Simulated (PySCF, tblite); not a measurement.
# C₆H₈NSe radical: geometry, infrared bands and EPR parameters

What infrared bands and EPR parameters should C₆H₈NSe radical (`[H]/N=[C]/[C@@H]1[Se]C[C@H]1C=C`) show?

Computed with tblite 0.8.0 and PySCF 2.14.0, with density-fitted response routines of our own, on a single molecule in the gas phase. Atoms count from 0, in the outputs and in this text.

## Step 1: Starting geometry

16 atoms, charge 0, multiplicity 2; geometry from: force field or distance geometry start.

Bonds of the start (Å): C0–C1 1.32, C1–C2 1.49, C2–C3 1.50, C3–Se4 1.95, Se4–C5 1.96, C5–C6 1.50, C6–N7 1.27, C5–C2 1.48, C0–H8 1.10, C0–H9 1.06, C1–H10 1.10, C2–H11 1.12, C3–H12 1.09, C3–H13 1.09, C5–H14 1.12, N7–H15 1.02.

## Step 2: Relaxing the molecule with GFN2-xTB

The job: settings as JSON, then the geometry in Å.

```
{"job": {"kind": "relax", "xc": "GFN2-xTB", "basis": "xTB"}, "charge": 0, "multiplicity": 2}
C     -1.588800     1.272800     0.622200
C     -1.309500     0.442400    -0.364400
C     -0.067900    -0.384600    -0.427000
C     -0.458800    -1.830600    -0.452400
Se     1.095400    -2.215100     0.669000
C      0.912300    -0.260800     0.677300
C      2.228900     0.332500     0.284900
N      2.343400     1.485200    -0.246600
H     -2.546400     1.808500     0.533100
H     -1.000200     1.471900     1.485000
H     -2.020700     0.322900    -1.192300
H      0.442700    -0.153300    -1.400700
H     -0.398000    -2.318500    -1.427600
H     -1.383000    -2.018500     0.102000
H      0.522400     0.133300     1.647900
H      3.220700     1.921000    -0.521900
```

Run with:

```
$ OMP_NUM_THREADS=1 python probes_run.py task.json out
```

The driver reads the jobs from task.json and runs them one after another.

Output:

```text
step      E/eV     max force
  0    -621.71179    3.299
  1    -621.93245    3.847
  2    -622.05189    1.418
  3    -622.12190    1.099
  4    -622.22414    0.495
  5    -622.26557    0.543
  6    -622.30899    0.668
  7    -622.38913    1.254
  8    -622.44493    2.837
  9    -622.56435    1.429
 10    -622.73341    1.095
 11    -622.85427    0.865
 12    -622.89296    0.661
 13    -622.96200    0.837
 14    -622.99417    0.526
 15    -623.01082    0.377
 16    -623.02423    0.424
 17    -623.03908    0.373
 18    -623.05072    0.437
 19    -623.05652    0.216
 20    -623.06065    0.209
 21    -623.06549    0.342
 22    -623.07101    0.357
 23    -623.07638    0.196
 24    -623.08128    0.186
 25    -623.08605    0.255
 26    -623.09145    0.324
 27    -623.09792    0.304
 28    -623.10520    0.208
 29    -623.11229    0.245
 30    -623.11852    0.249
 31    -623.12483    0.283
 32    -623.13262    0.254
 33    -623.14153    0.286
 34    -623.15004    0.272
 35    -623.15779    0.222
 36    -623.16510    0.235
 37    -623.17157    0.204
 38    -623.17715    0.181
 39    -623.18163    0.160
 40    -623.18550    0.198
 41    -623.18921    0.213
 42    -623.19191    0.152
 43    -623.19120    0.293
 44    -623.19490    0.137
 45    -623.19609    0.087
 46    -623.19948    0.121
 47    -623.20265    0.243
 48    -623.20733    0.191
 49    -623.21125    0.133
 50    -623.21321    0.122
 51    -623.21438    0.114
 52    -623.21580    0.116
 53    -623.21786    0.114
 54    -623.21947    0.081
 55    -623.22022    0.081
 56    -623.22092    0.070
 57    -623.22145    0.056
 58    -623.22193    0.049
 59    -623.22223    0.048
 60    -623.22241    0.034
 61    -623.22255    0.029
 62    -623.22275    0.032
 63    -623.22296    0.031
 64    -623.22312    0.040
 65    -623.22323    0.037
 66    -623.22334    0.029
 67    -623.22350    0.026
 68    -623.22366    0.025
 69    -623.22379    0.033
 70    -623.22392    0.034
 71    -623.22409    0.034
 72    -623.22431    0.031
 73    -623.22456    0.037
 74    -623.22478    0.033
 75    -623.22498    0.032
 76    -623.22516    0.035
 77    -623.22533    0.031
 78    -623.22546    0.031
 79    -623.22557    0.030
 80    -623.22571    0.030
 81    -623.22586    0.029
 82    -623.22601    0.033
 83    -623.22612    0.028
 84    -623.22619    0.022
 85    -623.22626    0.022
 86    -623.22636    0.023
 87    -623.22649    0.036
 88    -623.22664    0.041
 89    -623.22678    0.032
 90    -623.22692    0.035
 91    -623.22706    0.039
 92    -623.22721    0.042
 93    -623.22735    0.047
 94    -623.22746    0.037
 95    -623.22754    0.024
 96    -623.22761    0.024
 97    -623.22768    0.025
 98    -623.22778    0.036
 99    -623.22793    0.046
100    -623.22817    0.047
101    -623.22847    0.047
102    -623.22871    0.034
103    -623.22885    0.033
104    -623.22895    0.028
105    -623.22907    0.027
106    -623.22920    0.033
107    -623.22928    0.023
108    -623.22937    0.029
109    -623.22942    0.022
110    -623.22945    0.010
```

Hardware: 1 thread of Arm Neoverse V1, shared host.

The steps of the relaxation: (not every step is listed)

```tsv
step	energy from step 0 (eV)	largest force (eV/Å)
0	0.0000	3.2992
1	-0.2207	3.8472
2	-0.3401	1.4182
3	-0.4101	1.0988
4	-0.5124	0.4953
5	-0.5538	0.5434
6	-0.5972	0.6679
7	-0.6773	1.2539
8	-0.7331	2.8370
17	-1.3273	0.3725
26	-1.3797	0.3239
35	-1.4460	0.2225
44	-1.4831	0.1367
53	-1.5061	0.1141
62	-1.5110	0.0317
71	-1.5123	0.0341
80	-1.5139	0.0301
89	-1.5150	0.0324
98	-1.5160	0.0363
105	-1.5173	0.0269
106	-1.5174	0.0330
107	-1.5175	0.0233
108	-1.5176	0.0293
109	-1.5176	0.0216
110	-1.5177	0.0100
```

Distances of close pairs at the start and the end, largest changes first:

```tsv
bond	before (Å)	after (Å)	change (Å)
Se4–C5	1.963	3.030	+1.067
C5–C6	1.496	1.302	-0.195
C6–N7	1.274	1.209	-0.066
C5–H14	1.118	1.079	-0.039
C2–C3	1.498	1.528	+0.030
C2–C5	1.482	1.508	+0.026
C2–H11	1.124	1.097	-0.026
C0–H8	1.101	1.077	-0.024
```

The end geometry stands in the next job.

## Step 3: Vibrational analysis with GFN2-xTB

The job: settings as JSON, then the geometry in Å.

```
{"job": {"kind": "ir", "xc": "GFN2-xTB", "basis": "xTB"}, "charge": 0, "multiplicity": 2}
C     -1.826362     1.372156     0.422023
C     -1.516383     0.355341    -0.359391
C     -0.160605    -0.287027    -0.458142
C     -0.295763    -1.802385    -0.313086
Se     1.493173    -2.625745    -0.248882
C      0.803645     0.202231     0.593357
C      1.910960     0.825818     0.311350
N      2.830265     1.564389     0.046906
H     -2.819386     1.787498     0.439618
H     -1.099209     1.841228     1.064215
H     -2.264055    -0.088972    -1.004920
H      0.256433    -0.067035    -1.449156
H     -0.842590    -2.249850    -1.143652
H     -0.797240    -2.056789     0.622411
H      0.553036    -0.006993     1.621968
H      3.766484     1.245080    -0.156030
```

Output:

```text
mode    cm-1     km/mol
  1      36.6      1.30
  2      52.2      3.58
  3      71.8      4.11
  4     139.7      1.21
  5     145.1      2.75
  6     230.3      3.11
  7     284.0      7.05
  8     357.2      4.91
  9     393.7      6.48
 10     468.2     22.04
 11     526.6      3.21
 12     581.4     12.92
 13     618.2     50.50
 14     669.3      1.71
 15     787.1     54.57
 16     807.7     21.77
 17     898.8      6.58
 18     934.4      3.18
 19     940.3    603.60
 20     983.8     35.54
 21    1019.0     13.53
 22    1038.8      5.87
 23    1083.5      8.91
 24    1100.7      2.84
 25    1154.3      1.53
 26    1182.8     13.98
 27    1252.5      1.70
 28    1259.7      3.86
 29    1292.7      8.44
 30    1401.0      1.73
 31    1406.1      0.95
 32    1428.8      1.45
 33    1711.8     10.61
 34    2187.7   1163.22
 35    2906.9     22.68
 36    2959.6     19.33
 37    2970.3     16.72
 38    3046.6     33.34
 39    3073.2      3.04
 40    3103.4     14.13
 41    3129.2     46.19
 42    3395.5      9.98
```

The strongest bands and the atoms that carry them (share of the mass-weighted mode):

```tsv
cm⁻¹	km/mol	atoms
618	50.5	C5 24 %, H15 23 %, H14 17 %
787	54.6	H15 40 %, H14 29 %
940	603.6	H15 73 %, N7 13 %
984	35.5	H8 21 %, H9 15 %, C2 14 %, C0 11 %
2188	1163.2	C6 69 %, N7 19 %, C5 10 %
2907	22.7	H11 92 %
3047	33.3	H10 92 %
3129	46.2	H8 60 %, H9 29 %
```

The optimised geometry no longer has the bonds of the starting formula, so what follows describes that rearranged structure.

## Step 4: g tensor and hyperfine couplings: B3LYP/def2-TZVP-core+pcH-1

Same as in step 3 but for these lines:

```diff
@@ -1,2 +1,2 @@
-{"job": {"kind": "ir", "xc": "GFN2-xTB", "basis": "xTB"}, "charge": 0, "multiplicity": 2}
+{"job": {"kind": "epr", "basis": "pcH-1"}, "charge": 0, "multiplicity": 2}
 C     -1.826362     1.372156     0.422023
```

With the program's defaults for keys left out, this is: UKS B3LYP, def2-TZVP-core on Se, pcH-1 on C H N, non-relativistic, mean-field spin-orbit, GIAO.

Output:

```text
UKS, coarse grid
  cycle   1  E = -2689.64388091  |g| = 1.47e+00
  cycle   2  E = -2689.63766232  |g| = 6.22e-01
  cycle   3  E = -2689.65702680  |g| = 4.30e-01
  cycle   4  E = -2689.72219677  |g| = 1.30e-01
  cycle   5  E = -2689.72867524  |g| = 3.39e-02
  cycle   6  E = -2689.72920015  |g| = 1.23e-02
  cycle   7  E = -2689.72927788  |g| = 3.96e-03
  cycle   8  E = -2689.72928796  |g| = 1.58e-03
  cycle   9  E = -2689.72928749  |g| = 1.10e-03
  cycle  10  E = -2689.72928949  |g| = 3.31e-04
UKS, final grid
  cycle   1  E = -2689.72927739  |g| = 2.16e-04
  cycle   2  E = -2689.72927757  |g| = 2.31e-04
  cycle   3  E = -2689.72927766  |g| = 1.37e-04
  cycle   4  E = -2689.72927780  |g| = 1.31e-04
  cycle   5  E = -2689.72927796  |g| = 1.06e-04
  cycle   6  E = -2689.72927819  |g| = 8.34e-05
  cycle   7  E = -2689.72927832  |g| = 6.30e-05
  cycle   8  E = -2689.72927838  |g| = 3.62e-05
  cycle   9  E = -2689.72927840  |g| = 1.72e-05
  cycle  10  E = -2689.72927840  |g| = 5.10e-06
E = -2689.72927840 Eh   <S^2> = 0.7529 (exact 0.7500)
g shifts (ppm)      1          2          3
  rmc          -237       -237       -237
  gc            -28         51         55
  oz_so         229      69532    1552008
  total         149      69382    1552211
hyperfine (MHz)  atom isotope    a_iso     a_fc   dipolar eigenvalues
    0   13C       1.63       1.63     -0.53     -0.05      0.58
    1   13C      -2.37      -2.37     -0.47      0.01      0.47
    2   13C      13.23      13.23     -1.54     -1.05      2.59
    3   13C      -6.89      -6.89     -1.59     -0.60      2.19
    4  77Se     -26.82     -26.82   -403.12   -392.66    795.78
    5   13C       5.73       5.73     -6.17     -5.81     11.98
    6   13C       0.06       0.06     -3.73     -2.76      6.49
    7   14N       4.92       4.92     -0.85     -0.71      1.57
    8    1H       1.09       1.09     -0.51     -0.36      0.87
    9    1H       0.87       0.87     -1.00     -0.35      1.34
   10    1H      -0.20      -0.20     -0.86     -0.55      1.41
   11    1H      -0.87      -0.87     -2.50     -1.18      3.67
   12    1H      34.93      34.93     -4.29     -1.78      6.06
   13    1H       3.28       3.28     -3.83     -1.74      5.57
   14    1H      -2.18      -2.18     -4.09     -0.70      4.78
   15    1H      10.47      10.47     -1.64     -0.19      1.83
```

Run time: 4.1 min. Hardware: 1 thread of Arm Neoverse V1, shared host; peak memory 1.5 GiB.

Principal g values 2.00247, 2.07170, 3.55453; g(iso) = 2.54290, against 2.00232 for a free electron. They are not to be trusted: the run shows nearly degenerate orbitals, where second-order g theory doesn't apply.

Hyperfine couplings, nucleus by nucleus at this fixed geometry (no averaging over rotations):

```tsv
nuclei	isotope	a(iso) (MHz)	a(iso) (G, at g = 2.0023)	largest dipolar term (MHz)
H12	1H	34.9	12.5	6.1
Se4	77Se	-26.8	-9.6	795.8
C2	13C	13.2	4.7	2.6
H15	1H	10.5	3.7	1.8
C3	13C	-6.9	-2.5	2.2
C5	13C	5.7	2.0	12.0
N7	14N	4.9	1.8	1.6
H13	1H	3.3	1.2	5.6
C1	13C	-2.4	-0.8	-0.5
H14	1H	-2.2	-0.8	4.8
C0	13C	1.6	0.6	0.6
H8	1H	1.1	0.4	0.9
H9	1H	0.9	0.3	1.3
H11	1H	-0.9	-0.3	3.7
```

Mulliken spin populations:

C0 0.00; C1 0.00; C2 0.01; C3 -0.03; Se4 0.94; C5 0.04; C6 0.02; N7 0.01; H8 0.00; H9 0.00; H10 0.00; H11 0.00; H12 0.01; H13 0.00; H14 0.00; H15 0.00

Orbitals, density, ELF and potential are computed afterwards from the orbital file.

ELF in a plane through or near 5 of the atoms.

Ten even steps from '0' (0.00) to '9' (1.00):
```
0000000000000000000000000000
0000000000000000000000000000
0000000000000000000000000000
0000000000000000000000000000
0000001210000025312784000000
0000015761000079857999100000
0000017873121049828999200000
0000256676686203433874000000
0002787686297511797100000000
0000563255865966556300000000
0000010047868836655410000000
0000000001123587101100000000
0000000013322653310000000000
0000000368636812741000000000
0000000476362766862000000000
0000000266233422531000000000
0000000147667410000000000000
0000000014676410000000000000
0000000001232100000000000000
0000000000000000000000000000
```
The map spans 12.9 Å across and 10.6 Å up, centred on the molecule. Atoms in the plane (x, y in Å): C0 (1.7, 1.6), C3 (0.4, -1.8), Se4 (-1.3, -2.7), C6 (-2.0, 0.7), H8 (2.7, 2.1).

On the surface of density 0.002 e/bohr³ the electrostatic potential runs from -1.11 V near N7 to 1.92 V near H15.

The spin density lies nearest to Se4 83 %.

## Step 5: Summary of results

```
                                                                  quantity                                            value
                                 strongest single infrared mode (GFN2-xTB)                           2188 cm⁻¹, 1163 km/mol
                                              zero-point energy (GFN2-xTB)                                    75.8 kcal/mol
                                                            g(iso) (B3LYP)                                          2.54290
                                                                      ⟨S²⟩                               0.753 (exact 0.75)
                                                            largest a(iso)                              1H on H12, 34.9 MHz
potential on the surface of density 0.002 e/bohr³, 1st and 99th percentile                               -1.11 V and 1.92 V
                                             property runs in this session  1, of which 0 failed and 1 gave unsound results
```

What this shows: Over 110 steps the energy fell by 1.518 eV; of the close pairs, Se4–C5 changed most, 1.963 to 3.030 Å. The frame itself reshapes: Se4···C5 goes from 1.96 to 3.03 Å, C2···Se4 goes from 2.43 to 2.87 Å. No mode is imaginary among the 42: a minimum at this level. The strongest single mode, at 2188 cm⁻¹, moves mainly C6. Unscaled tight-binding wavenumbers are off by several per cent, some by more. Its intensities can rank the bands wrongly. The structure rearranged or came apart on optimisation; the results belong to the end geometry, not to the formula as drawn. Se4 carries the largest spin population, 0.94 e. The isotropic g lies 540.6 ppt above the free-electron value. These values are not to be trusted: the run shows nearly degenerate orbitals, where second-order g theory doesn't apply. The hyperfine terms hold no scalar relativity, which the heavier nuclei need. Their spin-orbit part is missing too, as the state is near-degenerate. These values are for one conformer; the search (at its own cheap level) found 2 more, at 0.28, 0.61 kcal/mol, and measured spectra average over such forms.
